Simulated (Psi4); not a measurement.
# C4F6 (hexafluoro-1,3-butadiene) at M06-L/def2-SVP

Aim: the vertical ionisation energy of C4F6 (hexafluoro-1,3-butadiene) at M06-L/def2-SVP, from 2 runs. 

The calculation is run with Psi4 1.11.

**1. The molecule**

The species is C4F6 (10 atoms), meant as a singlet with charge 0. As SMILES, `FC(F)=C(F)C(F)=C(F)F`. The shape is that of a PBE0-D4/def2-TZVP optimisation. This is one conformer, not always the lowest.

Bond lengths: F1–C2 1.305 Å, C2–F3 1.305 Å, C2–C4 1.331 Å, C4–F5 1.337 Å, C4–C6 1.449 Å, C6–F7 1.337 Å, C6–C8 1.331 Å, C8–F9 1.305 Å, C8–F10 1.305 Å. Some angles: F1–C2–F3 112.3°, F1–C2–C4 123.7°, F3–C2–C4 124.0°, C2–C4–F5 118.1°, C2–C4–C6 125.1°, F5–C4–C6 116.8°, C4–C6–F7 116.8°, C4–C6–C8 125.1°, F7–C6–C8 118.1°, C6–C8–F9 124.0°.

**2. The energy at M06-L/def2-SVP**

File input.json:

```json
{
 "schema_name": "qcschema_input",
 "schema_version": 1,
 "molecule": {
  "schema_name": "qcschema_molecule",
  "schema_version": 2,
  "symbols": ["F", "C", "F", "C", "F", "C", "F", "C", "F", "F"],
  "geometry": [-3.88113841, 3.1422366, 2.60239854, -1.82965173, 1.80869467, 2.29951323, -0.41840426, 1.78754863, 4.32259733, -1.26167565, 0.58747806, 0.17636814, -2.81952807, 0.84393279, -1.79695947, 0.88794451, -1.0750274, -0.15431504, 1.62784788, -2.39874275, 1.86733287, 2.12117978, -1.42833059, -2.31670974, 1.64430739, -0.18816003, -4.39506833, 3.92915635, -3.07957328, -2.60513864],
  "molecular_charge": 0,
  "molecular_multiplicity": 1,
  "fix_symmetry": "c1",
  "fix_com": true,
  "fix_orientation": true
 },
 "driver": "energy",
 "model": {
  "method": "m06-l",
  "basis": "def2-SVP"
 },
 "keywords": {
  "puream": true,
  "e_convergence": 1e-09,
  "d_convergence": 1e-08,
  "scf_type": "pk",
  "dft_radial_points": 99,
  "dft_spherical_points": 590
 }
}
```

Run with:

```bash
$ psi4 --qcschema input.json -n 1 --memory 2200MB
```

stdout:

```text
[...]
  Running in c1 symmetry.
[...]
  Nuclear repulsion =  564.449321351638559
[...]
  Multiplicity = 1
[...]
  Nalpha       = 39
  Nbeta        = 39
[...]
    Number of basis functions: 140
[...]
   @RKS iter   1:  -750.56879171507012    9.98938e-02   4.10929e-03 ADIIS/DIIS
[...]
   @RKS iter  13:  -750.71779938994609   -7.95808e-13   2.90299e-09 DIIS
[...]
    Orbital Energies [Eh]
    ---------------------
    Doubly Occupied:
       1A    -24.572810     2A    -24.572765     3A    -24.570836
       4A    -24.570834     5A    -24.541458     6A    -24.541454
       7A    -10.248847     8A    -10.248817     9A    -10.176434
      10A    -10.176234    11A     -1.284121    12A     -1.283492
      13A     -1.228223    14A     -1.226654    15A     -1.217209
      16A     -1.211650    17A     -0.805382    18A     -0.751253
      19A     -0.647835    20A     -0.614899    21A     -0.584971
      22A     -0.577643    23A     -0.555766    24A     -0.547913
      25A     -0.518903    26A     -0.512675    27A     -0.509352
      28A     -0.450842    29A     -0.440328    30A     -0.439693
      31A     -0.434330    32A     -0.431730    33A     -0.430459
      34A     -0.414760    35A     -0.410097    36A     -0.404805
[...]
  @RKS Final Energy:  -750.71779938994609
   => Energetics <=
    Nuclear Repulsion Energy =            564.4493213516385595
    One-Electron Energy =               -2161.8923875038335609
    Two-Electron Energy =                 931.1107676640369846
    DFT Exchange-Correlation Energy =     -84.3855009017879638
    Empirical Dispersion Energy =           0.0000000000000000
    VV10 Nonlocal Energy =                  0.0000000000000000
    Total Energy =                       -750.7177993899460944
[...]
 Multipole Moments:
 ------------------------------------------------------------------------------------
     Multipole            Electronic (a.u.)      Nuclear  (a.u.)        Total (a.u.)
 ------------------------------------------------------------------------------------
 L = 1.  Multiply by 2.5417464519 to convert [e a0] to [Debye]
 Dipole X            :         -0.1809646            0.2469494            0.0659847
 Dipole Y            :         -0.2359745            0.3220661            0.0860916
 Dipole Z            :          0.0105081           -0.0143998           -0.0038916
 Magnitude           :                                                    0.1085398
[...]
```

The result, in JSON:

```text
{
 "driver": "energy",
 "model": {
  "method": "m06-l",
  "basis": "def2-SVP"
 },
 "success": true,
 "return_result": -750.7177993899461,
 "properties": {
  "calcinfo_nbasis": 140,
  "calcinfo_nmo": 140,
  "calcinfo_nalpha": 39,
  "calcinfo_nbeta": 39,
  "calcinfo_natom": 10,
  "nuclear_repulsion_energy": 564.4493213516386,
  "return_energy": -750.7177993899461,
  "scf_one_electron_energy": -2161.8923875038336,
  "scf_two_electron_energy": 931.110767664037,
  "scf_xc_energy": -84.38550090178796,
  "scf_dipole_moment": [0.06598474738658289, 0.08609158757595448, -0.00389163376200119],
  "scf_total_energy": -750.7177993899461,
  "scf_iterations": 13
 }
}
```

Run time: 41 s. Hardware: 1 thread of Intel Xeon 6975P-C (Granite Rapids), shared host; peak memory 1.1 GiB.

**3. The doublet cation**

File calc.dat:

```
memory 2200 mb

molecule system {
  1 2
  F
  C 1 r2
  F 2 r3 1 a3
  C 2 r4 1 a4 3 d4
  F 4 r5 2 a5 1 d5
  C 4 r6 2 a6 1 d6
  F 6 r7 4 a7 2 d7
  C 6 r8 7 a8 4 d8
  F 8 r9 6 a9 7 d9
  F 8 r10 9 a10 6 d10

  r2 = 1.304684
  r3 = 1.305356
  a3 = 112.32866
  r4 = 1.330511
  a4 = 123.67031
  d4 = 179.26539
  r5 = 1.337332
  a5 = 118.08758
  d5 = 3.42678
  r6 = 1.448645
  a6 = 125.05458
  d6 = -174.60949
  r7 = 1.337337
  a7 = 116.83114
  d7 = 32.77256
  r8 = 1.330504
  a8 = 118.08561
  d8 = -178.19974
  r9 = 1.305364
  a9 = 123.99728
  d9 = -177.39507
  r10 = 1.304674
  a10 = 112.32817
  d10 = 179.25987
  symmetry c1
}

set basis def2-SVP
set reference uks
set puream true
set e_convergence 1e-09
set d_convergence 1e-08
set scf_type pk
set dft_radial_points 99
set dft_spherical_points 590
set maxiter 100

result = energy("m06-l")
```

Run with:

```bash
$ psi4 -n 1 calc.dat calc.out
```

calc.out:

```text
[...]
  Running in c1 symmetry.
[...]
  Nuclear repulsion =  564.449344979433704
[...]
  Multiplicity = 2
[...]
  Nalpha       = 39
  Nbeta        = 38
[...]
    Number of basis functions: 140
[...]
   @UKS iter   1:  -750.31207039010280    3.56616e-01   3.03292e-03 DIIS/ADIIS
[...]
   @UKS iter  14:  -750.38600511537493   -3.63798e-12   8.67106e-09 DIIS
[...]
   @S^2 Observed:                7.522816600E-01
[...]
    Orbital Energies [Eh]
    ---------------------
    Alpha Occupied:
       1A    -24.806622     2A    -24.806577     3A    -24.803045
       4A    -24.803043     5A    -24.779688     6A    -24.779685
       7A    -10.516505     8A    -10.516473     9A    -10.440021
      10A    -10.439824    11A     -1.513850    12A     -1.513020
      13A     -1.457436    14A     -1.455626    15A     -1.450639
      16A     -1.444378    17A     -1.064505    18A     -1.011431
      19A     -0.882459    20A     -0.842086    21A     -0.819050
      22A     -0.806436    23A     -0.789303    24A     -0.775758
      25A     -0.755867    26A     -0.746914    27A     -0.740585
      28A     -0.685070    29A     -0.666267    30A     -0.663895
      31A     -0.662278    32A     -0.656520    33A     -0.656498
      34A     -0.637958    35A     -0.631328    36A     -0.630546
[...]
  @UKS Final Energy:  -750.38600511537493
   => Energetics <=
    Nuclear Repulsion Energy =            564.4493449794337039
    One-Electron Energy =               -2143.7427922250758456
    Two-Electron Energy =                 912.8174061101477719
    DFT Exchange-Correlation Energy =     -83.9099639798804304
    Empirical Dispersion Energy =           0.0000000000000000
    VV10 Nonlocal Energy =                  0.0000000000000000
    Total Energy =                       -750.3860051153749282
[...]
 Multipole Moments:
 ------------------------------------------------------------------------------------
     Multipole            Electronic (a.u.)      Nuclear  (a.u.)        Total (a.u.)
 ------------------------------------------------------------------------------------
 L = 1.  Multiply by 2.5417464519 to convert [e a0] to [Debye]
 Dipole X            :         -0.1746686            0.0474612           -0.1272074
 Dipole Y            :         -0.0558417            0.0151731           -0.0406686
 Dipole Z            :          0.0149453           -0.0040757            0.0108696
 Magnitude           :                                                    0.1339918
[...]
```

It took 66 s on 1 thread of Intel Xeon 6975P-C (Granite Rapids), shared host; peak memory 1.1 GiB.

**4. Results**

Level: M06-L/def2-SVP.

| quantity | value |
| --- | --- |
| singlet C4F6: total energy | -750.71780 Eh |
| singlet C4F6: dipole moment | 0.28 D |
| singlet C4F6: HOMO energy | -5.97 eV |
| singlet C4F6: LUMO energy | -1.55 eV |
| singlet C4F6: HOMO–LUMO gap | 4.42 eV |
| doublet cation: total energy | -750.38601 Eh |
| doublet cation: HOMO energy (highest over α and β) | -12.88 eV |
| doublet cation: LUMO energy (lowest over α and β) | -12.09 eV |
| doublet cation: ⟨S²⟩ | 0.752 |
| vertical ionisation energy (to the doublet cation) | 9.029 eV |

**Reading.** The vertical ionisation energy comes to 9.03 eV (208 kcal/mol). −ε(HOMO) before ionisation, 5.97 eV, is 3.06 eV below this ionisation energy.
